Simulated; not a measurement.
# Al2Cl7 (charge -1): harmonic frequencies at the relaxed geometry, by script

Aim: harmonic frequencies at the relaxed geometry, for Al2Cl7 (charge -1), run from a script. SMILES: Cl[Al-](Cl)(Cl)[Cl+][Al-](Cl)(Cl)Cl.

Program: an electronic-structure code, driven from Python. Level of theory: Hartree-Fock/def2-SVP. These are calculated values, not measurements.

## (1) Starting point

Bond lengths: Cl1–Al2 2.210 Å, Al2–Cl3 2.210 Å, Al2–Cl4 2.211 Å, Al2–Cl5 2.208 Å, Cl5–Al6 2.208 Å, Al6–Cl7 2.210 Å, Al6–Cl8 2.210 Å, Al6–Cl9 2.210 Å. Angles: Cl1–Al2–Cl3 109.6°, Cl1–Al2–Cl4 109.6°, Cl1–Al2–Cl5 109.4°, Cl3–Al2–Cl4 109.6°, Cl3–Al2–Cl5 109.4°, Cl4–Al2–Cl5 109.4°, Al2–Cl5–Al6 180.0°, Cl5–Al6–Cl7 109.4°, Cl5–Al6–Cl8 109.4°, Cl5–Al6–Cl9 109.4°, Cl7–Al6–Cl8 109.6°, Cl7–Al6–Cl9 109.6°, Cl8–Al6–Cl9 109.6°.

The script holds or builds the structure itself.

## (2) Script

The input, al2cl7.py:

```python
"""Harmonic frequencies of Al2Cl7(-) at its relaxed geometry."""

import itertools

import dft as az
from ase.data import atomic_numbers, covalent_radii
import numpy as np

BASIS_SET = "def2-SVP"
XC = "hf"
CHARGE = -1

geometry_ang = [
    ("Cl", [3.2523, -1.3321, -0.8045]),
    ("Al", [1.915, -0.7071, 0.8408]),
    ("Cl", [1.5385, -2.4241, 2.1811]),
    ("Cl", [2.8635, 0.9299, 1.984]),
    ("Cl", [-0.0001, 0.0001, 0.0002]),
    ("Al", [-1.915, 0.7071, -0.8408]),
    ("Cl", [-1.8527, 0.5456, -3.0445]),
    ("Cl", [-2.2363, 2.8162, -0.2623]),
    ("Cl", [-3.5652, -0.5355, -0.0542]),
]
molecule = az.Crystal.molecule()
for symbol, xyz in geometry_ang:
    molecule = molecule.atom(symbol, xyz)

job = (
    molecule.calculation()
    .basis(gaussian=BASIS_SET)
    .functional(XC)
    .charge(CHARGE)
)
symbols = [site.symbol for site in molecule.cartesian_sites]
start = np.array([site.position_ang for site in molecule.cartesian_sites], dtype=float)
data = job.relax(force_tolerance=0.003, max_steps=100).run().report
end = np.array(data["positions_ang"])

# pairs closer than 1.2 times the sum of covalent radii, before or after
radius = [covalent_radii[atomic_numbers[s]] for s in symbols]
span = lambda where, i, j: np.linalg.norm(where[i] - where[j])
bonded = [(i, j) for i, j in itertools.combinations(range(len(symbols)), 2) if min(span(start, i, j), span(end, i, j)) < 1.2 * (radius[i] + radius[j])]
print("pair        before    after (A)")
for i, j in bonded:
    print(f"{symbols[i]}{i}-{symbols[j]}{j}".ljust(10), f"{span(start, i, j):8.4f} {span(end, i, j):8.4f}")

# frequencies need a stationary point, so they are taken at the relaxed geometry
minimum = az.Crystal.molecule()
for symbol, place in zip(symbols, end):
    minimum = minimum.atom(symbol, place.tolist())
vibrating = (
    minimum.calculation()
    .basis(gaussian=BASIS_SET)
    .functional(XC)
    .charge(CHARGE)
    .phonons(temperatures=(100, 500, 100))
)
vib = vibrating.run().report["vibrations"]
sums = vib["harmonic_sums"]
modes = [m["omega_inv_cm"] for m in sums["modes_at_gamma"] if m["rigid_motion"] == "no"]
for number, w in enumerate(modes, start=1):
    print(f"mode {number:2d} {w:9.1f} 1/cm {w / 8065.544 * 1000:8.2f} meV")
print("imaginary modes:", sum(w < 0 for w in modes), " zero-point energy:", round(sums["zero_point_energy_ev"], 4), "eV")
print("T (K)   F_vib (eV)   S_vib (meV/K)   C_vib (meV/K)")
for row in zip(sums["temperatures_k"], sums["vibrational_free_energy_ev"], vib["entropy_ev_per_k"], vib["heat_capacity_ev_per_k"]):
    print(f"{row[0]:6.1f} {row[1]:11.4f} {1000 * row[2]:13.4f} {1000 * row[3]:15.4f}")
```

## (3) The run

The run is started by

```bash
python al2cl7.py
```

Standard output:

```text
pair        before    after (A)
Cl0-Al1      2.2104   2.1308
Al1-Cl2      2.2105   2.1274
Al1-Cl3      2.2105   2.1389
Al1-Cl4      2.2078   2.3293
Cl4-Al5      2.2077   2.3291
Al5-Cl6      2.2105   2.1273
Al5-Cl7      2.2105   2.1388
Al5-Cl8      2.2104   2.1310
mode  1      15.4 1/cm     1.91 meV
mode  2      20.8 1/cm     2.57 meV
mode  3      43.7 1/cm     5.42 meV
mode  4      89.3 1/cm    11.07 meV
mode  5      90.1 1/cm    11.18 meV
mode  6      97.9 1/cm    12.14 meV
mode  7     124.2 1/cm    15.40 meV
mode  8     152.5 1/cm    18.91 meV
mode  9     162.5 1/cm    20.14 meV
mode 10     168.4 1/cm    20.88 meV
mode 11     182.2 1/cm    22.58 meV
mode 12     196.2 1/cm    24.32 meV
mode 13     207.5 1/cm    25.72 meV
mode 14     316.4 1/cm    39.23 meV
mode 15     333.7 1/cm    41.37 meV
mode 16     396.1 1/cm    49.12 meV
mode 17     447.2 1/cm    55.45 meV
mode 18     562.7 1/cm    69.77 meV
mode 19     568.9 1/cm    70.53 meV
mode 20     582.9 1/cm    72.26 meV
mode 21     582.9 1/cm    72.27 meV
imaginary modes: 0  zero-point energy: 0.3311 eV
T (K)   F_vib (eV)   S_vib (meV/K)   C_vib (meV/K)
 100.0      0.2849        0.9532          0.9094
 200.0      0.1487        1.7306          1.3320
 300.0     -0.0549        2.3145          1.5375
 400.0     -0.3101        2.7725          1.6398
 500.0     -0.6065        3.1449          1.6952
```

Wall time 15 min (1 thread of Arm Neoverse V1, shared host); peak memory 0.67 GiB.

Lines on the test bed's own set-up are left out of the output.

## (4) What each run gave

From the records of these 2 runs:

```tsv
run	kind of run	energy from run 2 (eV)	SCF cycles in all	CPU time (s)
1	relaxation	0.0000	307	460
2	phonons	0.0000	335	420
```

## (5) The relaxation of run 1, step by step

Relaxation path:

| step | E - E(step 1) (eV) | largest force component (eV/Å) |
| --- | --- | --- |
| 1 | 0.0000 | 2.4529 |
| 2 | -0.4804 | 0.6626 |
| 3 | -0.5449 | 0.0892 |
| 4 | -0.5478 | 0.0069 |
| 5 | -0.5478 | 0.0002 |
| 6 | -0.5480 | 0.0087 |
| 7 | -0.5550 | 0.0467 |
| 8 | -0.5834 | 0.0846 |
| 9 | -0.6164 | 0.1588 |
| 10 | -0.6607 | 0.2150 |
| 11 | -0.6930 | 0.1927 |
| 12 | -0.6995 | 0.2394 |
| 13 | -0.7159 | 0.1539 |
| 14 | -0.7228 | 0.0446 |
| 15 | -0.7274 | 0.3255 |
| 16 | -0.7312 | 0.3422 |
| 17 | -0.7375 | 0.2596 |
| 18 | -0.7439 | 0.1694 |
| 19 | -0.7444 | 0.1885 |
| 20 | -0.7587 | 0.0483 |
| 21 | -0.7597 | 0.0113 |
| 22 | -0.7598 | 0.0223 |
| 23 | -0.7599 | 0.0152 |
| 24 | -0.7600 | 0.0112 |
| 25 | -0.7603 | 0.0066 |
| 26 | -0.7606 | 0.0337 |
| 27 | -0.7611 | 0.0745 |
| 28 | -0.7622 | 0.0987 |
| 29 | -0.7613 | 0.2828 |
| 30 | -0.7668 | 0.1029 |
| 31 | -0.7703 | 0.1097 |
| 32 | -0.7785 | 0.1520 |
| 33 | -0.7759 | 0.2840 |
| 34 | -0.7870 | 0.0624 |
| 35 | -0.7930 | 0.0379 |
| 36 | -0.7978 | 0.0722 |
| 37 | -0.7953 | 0.1147 |
| 38 | -0.7997 | 0.0570 |
| 39 | -0.7999 | 0.0411 |
| 40 | -0.8003 | 0.0317 |
| 41 | -0.8005 | 0.0106 |
| 42 | -0.8005 | 0.0004 |

Step 1 is the start. Steps 29, 33, 37 were tried and not accepted.

Before: Bond lengths: Cl1–Al2 2.210 Å, Al2–Cl3 2.210 Å, Al2–Cl4 2.211 Å, Al2–Cl5 2.208 Å, Cl5–Al6 2.208 Å, Al6–Cl7 2.210 Å, Al6–Cl8 2.210 Å, Al6–Cl9 2.210 Å. Angles: Cl1–Al2–Cl3 109.6°, Cl1–Al2–Cl4 109.6°, Cl1–Al2–Cl5 109.4°, Cl3–Al2–Cl4 109.6°, Cl3–Al2–Cl5 109.4°, Cl4–Al2–Cl5 109.4°, Al2–Cl5–Al6 180.0°, Cl5–Al6–Cl7 109.4°, Cl5–Al6–Cl8 109.4°, Cl5–Al6–Cl9 109.4°, Cl7–Al6–Cl8 109.6°, Cl7–Al6–Cl9 109.6°, Cl8–Al6–Cl9 109.6°.

After: Bond lengths: Cl1–Al2 2.131 Å, Al2–Cl3 2.127 Å, Al2–Cl4 2.139 Å, Al2–Cl5 2.329 Å, Cl5–Al6 2.329 Å, Al6–Cl7 2.127 Å, Al6–Cl8 2.139 Å, Al6–Cl9 2.131 Å. Angles: Cl1–Al2–Cl3 114.8°, Cl1–Al2–Cl4 112.9°, Cl1–Al2–Cl5 106.0°, Cl3–Al2–Cl4 113.5°, Cl3–Al2–Cl5 106.5°, Cl4–Al2–Cl5 101.7°, Al2–Cl5–Al6 120.1°, Cl5–Al6–Cl7 106.6°, Cl5–Al6–Cl8 101.7°, Cl5–Al6–Cl9 105.9°, Cl7–Al6–Cl8 113.5°, Cl7–Al6–Cl9 114.8°, Cl8–Al6–Cl9 112.9°.

## (6) Harmonic frequencies

Frequencies (cm⁻¹; negative: imaginary): 15, 21, 44, 89, 90, 98, 124, 152, 162, 168, 182, 196, 207, 316, 334, 396, 447, 563, 569, 583, 583.

## (7) What came out

| quantity | value |
| --- | --- |
| runs compared | 2 |
| moves of the relaxation of run 1 | 38 |
| energy gained in run 1 | 0.800 eV |
| last largest force component of run 1 | 0.0004 eV/Å |
| highest frequency | 583 cm⁻¹ |
| imaginary modes | 0 |
| zero-point energy | 0.331 eV |

Run 1: After 38 moves the largest shift is 1.552 Å, of atom 3 (Cl). So large a move can change the bonding: the results belong to the relaxed structure. All frequencies are real, so the geometry is a minimum. The values are harmonic; measured fundamentals also hold anharmonic shifts, mostly downward for stretches. The frequencies are harmonic and unscaled, in a modest basis. The result belongs to the one conformer reached from this start, and soft torsions count as harmonic oscillators. Anions want diffuse functions, which this basis lacks.
